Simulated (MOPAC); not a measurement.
# C2H7BN2 (SMILES NB1CNC1) at PM6-D3

What is the vertical ionisation energy of C2H7BN2 at PM6-D3? 

Program for the calculation: MOPAC 23.2.5.

11 further runs of the same task are left out: 11 set aside as unsound or not needed.

## 1. The structure to begin with

C2H7BN2 has 12 atoms, charge 0, and is taken as a singlet. SMILES: `NB1CNC1`. The shape was relaxed beforehand at PM6-D3.

Bond lengths: N1–B2 1.382 Å, B2–C3 1.600 Å, C3–N4 1.512 Å, B2–C5 1.600 Å, N4–C5 1.512 Å, N1–H6 0.997 Å, N1–H7 0.997 Å, C3–H8 1.099 Å, C3–H9 1.092 Å, N4–H10 1.022 Å, C5–H11 1.092 Å, C5–H12 1.099 Å. Some angles: N1–B2–C3 135.2°, N1–B2–C5 135.1°, C3–B2–C5 89.7°, B2–C3–N4 86.9°, C3–N4–C5 96.6°, B2–C5–N4 86.9°, B2–N1–H6 122.3°, B2–N1–H7 122.3°, B2–C3–H8 114.9°, B2–C3–H9 117.9°.

## 2. Vibrational wavenumbers at PM6-D3

c2h7bn2.mop reads:

```
PM6-D3 FORCE THERMO(298,398,100) AUX(PRECISION=6) T=10M THREADS=1


N     -1.395179 +1     1.352579 +1    -0.113862 +1
B     -0.434101 +1     0.363665 +1    -0.021030 +1
C      0.487705 +1    -0.216395 +1     1.151345 +1
N      1.022189 +1    -1.197331 +1     0.132398 +1
C      0.206315 +1    -0.693973 +1    -1.036860 +1
H     -1.671724 +1     1.902251 +1     0.670052 +1
H     -1.879967 +1     1.545557 +1    -0.962886 +1
H     -0.054626 +1    -0.748344 +1     1.945223 +1
H      1.218780 +1     0.455128 +1     1.606809 +1
H      2.021216 +1    -1.054280 +1    -0.027311 +1
H      0.769013 +1    -0.308182 +1    -1.889670 +1
H     -0.483020 +1    -1.475304 +1    -1.385614 +1
```

Run with:

```
$ mopac c2h7bn2.mop
```

c2h7bn2.out, shortened:

```text
MOPAC v23.2.5
PM6-D3 CALCULATION RESULTS
[...]
           Empirical Formula: C2 H7 N2 B  =    12 atoms
      MOLECULAR POINT GROUP   :   Cs
[...]
 DIPOLE           X         Y         Z       TOTAL
 POINT-CHG.    -2.705    -0.004    -0.472     2.746
 HYBRID        -0.662    -0.009    -0.933     1.145
 SUM           -3.367    -0.013    -1.406     3.649
          GRADIENT NORM =   0.09723
[...]
          ZERO POINT ENERGY      58.515 KCAL/MOL
[...]
 FREQUENCY           128.53         N  4 -- C  5         +19.1% (422.4%)      0.0%
[...]
 FREQUENCY           288.69         N  1 -- B  2         +17.1% (212.3%)      0.0%
[...]
 FREQUENCY          2743.66         C  3 -- H  9         +25.7% ( 50.3%)     96.9%
[...]
 FREQUENCY          2799.03         N  4 -- H 10         +97.1% ( 99.4%)     99.6%
[...]
 FREQUENCY          2832.36         N  1 -- H  7         +49.6% ( 71.9%)     98.1%
[...]
 FREQUENCY          2844.97         N  1 -- H  6         +49.7% ( 69.8%)     97.0%
[...]
   TEMP. (K)   PARTITION FUNCTION   H.O.F.    ENTHALPY  HEAT CAPACITY ENTROPY
                                   KCAL/MOL   CAL/MOLE    CAL/K/MOL  CAL/K/MOL
 298.00  VIB.     0.5141D+01                  1646.7015    14.0133     8.7794
         ROT.     0.7458D+05                   888.2803     2.9808    25.2766
         INT.     0.3834D+06                  2534.9818    16.9941    34.0560
         TRA.     0.5650D+27                  1480.4672     4.9680    38.6484
         TOT.                       -8.435    4015.4490    21.9622    72.7043
 298.00  VIB.     0.5141D+01                  1646.7015    14.0133     8.7794
         ROT.     0.7458D+05                   888.2803     2.9808    25.2766
[...]
           FORCE CONSTANT IN CARTESIAN COORDINATES (Millidynes/A)
    ATOM   CHEMICAL       X               Y               Z
   NUMBER   SYMBOL  FORCE CONSTANT  FORCE CONSTANT  FORCE CONSTANT
      1       N       10.393363        7.184398        0.573009
      2       B       11.657271        5.373983        1.690082
      3       C        5.279932        8.268593        6.031930
      4       N        7.033678        6.732283        4.715410
      5       C        5.279893        8.273933        6.026629
      6       H        1.943295        3.444639        0.167539
      7       H        1.944150        3.442096        0.169226
      8       H        0.566948        1.747755        2.965463
      9       H        0.576942        1.984726        2.725474
     10       H        2.069761        0.994769        2.866213
[...]
 * JOB ENDED NORMALLY *
[...]
```

Run time: 0.16 s. Hardware: 1 thread of Arm Neoverse V2, shared host.

## 3. The doublet cation: the energy at PM6-D3

input.mop reads:

```
PM6-D3 CHARGE=1 UHF DOUBLET DISP 1SCF AUX(PRECISION=6) T=10M THREADS=1
C2H7BN2

N -1.395179 1 1.352579 1 -0.113862 1
B -0.434101 1 0.363665 1 -0.021030 1
C 0.487705 1 -0.216395 1 1.151345 1
N 1.022189 1 -1.197331 1 0.132398 1
C 0.206315 1 -0.693973 1 -1.036860 1
H -1.671724 1 1.902251 1 0.670052 1
H -1.879967 1 1.545557 1 -0.962886 1
H -0.054626 1 -0.748344 1 1.945223 1
H 1.218780 1 0.455128 1 1.606809 1
H 2.021216 1 -1.054280 1 -0.027311 1
H 0.769013 1 -0.308182 1 -1.889670 1
H -0.483020 1 -1.475304 1 -1.385614 1
```

Run with:

```
$ mopac input.mop
```

input.out, shortened:

```text
MOPAC v23.2.5
PM6-D3 CALCULATION RESULTS
[...]
           Empirical Formula: C2 H7 N2 B  =    12 atoms
      MOLECULAR POINT GROUP   :   Cs
[...]
     SCF FIELD WAS ACHIEVED
[...]
                              SUM =        176.26110 KCAL/MOL = FINAL HEAT OF FORMATION
          TOTAL ENERGY            =       -747.17168 EV
          ELECTRONIC ENERGY       =      -2797.40077 EV
          CORE-CORE REPULSION     =       2050.22909 EV
          COSMO AREA              =        114.02 SQUARE ANGSTROMS
          COSMO VOLUME            =         98.19 CUBIC ANGSTROMS
          IONIZATION POTENTIAL    =         15.577114 EV
          ALPHA SOMO LUMO (EV)    =        -15.577 -4.057
          BETA  SOMO LUMO (EV)    =        -15.601 -7.432
          NO. OF ALPHA ELECTRONS  =         14
          NO. OF BETA  ELECTRONS  =         13
          MOLECULAR WEIGHT        =         69.9007         POINT GROUP:  Cs
[...]
              NET ATOMIC CHARGES AND DIPOLE CONTRIBUTIONS
  ATOM NO.   TYPE          CHARGE      No. of ELECS.   s-Pop       p-Pop
    1          N          -0.365699        5.3657     1.42490     3.94080
    2          B           0.294859        2.7051     0.93637     1.76877
    3          C          -0.382924        4.3829     1.14330     3.23962
    4          N           0.179886        4.8201     1.52067     3.29944
    5          C          -0.383048        4.3830     1.14331     3.23974
    6          H           0.270861        0.7291     0.72914
    7          H           0.270792        0.7292     0.72921
    8          H           0.223594        0.7764     0.77641
    9          H           0.209729        0.7903     0.79027
   10          H           0.248636        0.7514     0.75136
   11          H           0.209719        0.7903     0.79028
   12          H           0.223595        0.7764     0.77641
 DIPOLE           X         Y         Z       TOTAL
 POINT-CHG.     0.775     0.075    -0.116     0.788
 HYBRID         0.504    -0.299    -0.000     0.585
 SUM            1.279    -0.223    -0.116     1.303
[...]
                    (S**2)  =    0.761219
[...]
 * JOB ENDED NORMALLY *
[...]
```

It took 0.04 s on 1 thread of Arm Neoverse V2, shared host.

## 4. Results

At PM6-D3:

| quantity | value |
| --- | --- |
| run 2, PM6-D3: heat of formation | -8.4 kcal/mol |
| run 2, PM6-D3: lowest harmonic wavenumber | 129 cm⁻¹ |
| run 2, PM6-D3: highest harmonic wavenumber | 2845 cm⁻¹ |
| run 2, PM6-D3: zero-point energy | 244.8 kJ/mol |
| doublet cation: total energy | -27.45805 Eh |
| doublet cation: HOMO energy (over α and β) | -15.58 eV |
| doublet cation: LUMO energy (over α and β) | -7.43 eV |
| doublet cation: dispersion energy | -7.17 kJ/mol |
| doublet cation: heat of formation | 176.3 kcal/mol |
| doublet cation: ⟨S²⟩ | 0.761 |
| vertical ionisation energy (to the doublet cation) | 8.009 eV |

**Reading.** Removing an electron at fixed nuclei costs 8.01 eV (773 kJ/mol). All 30 modes (run 2, PM6-D3) are real, so the shape is a minimum at this level.
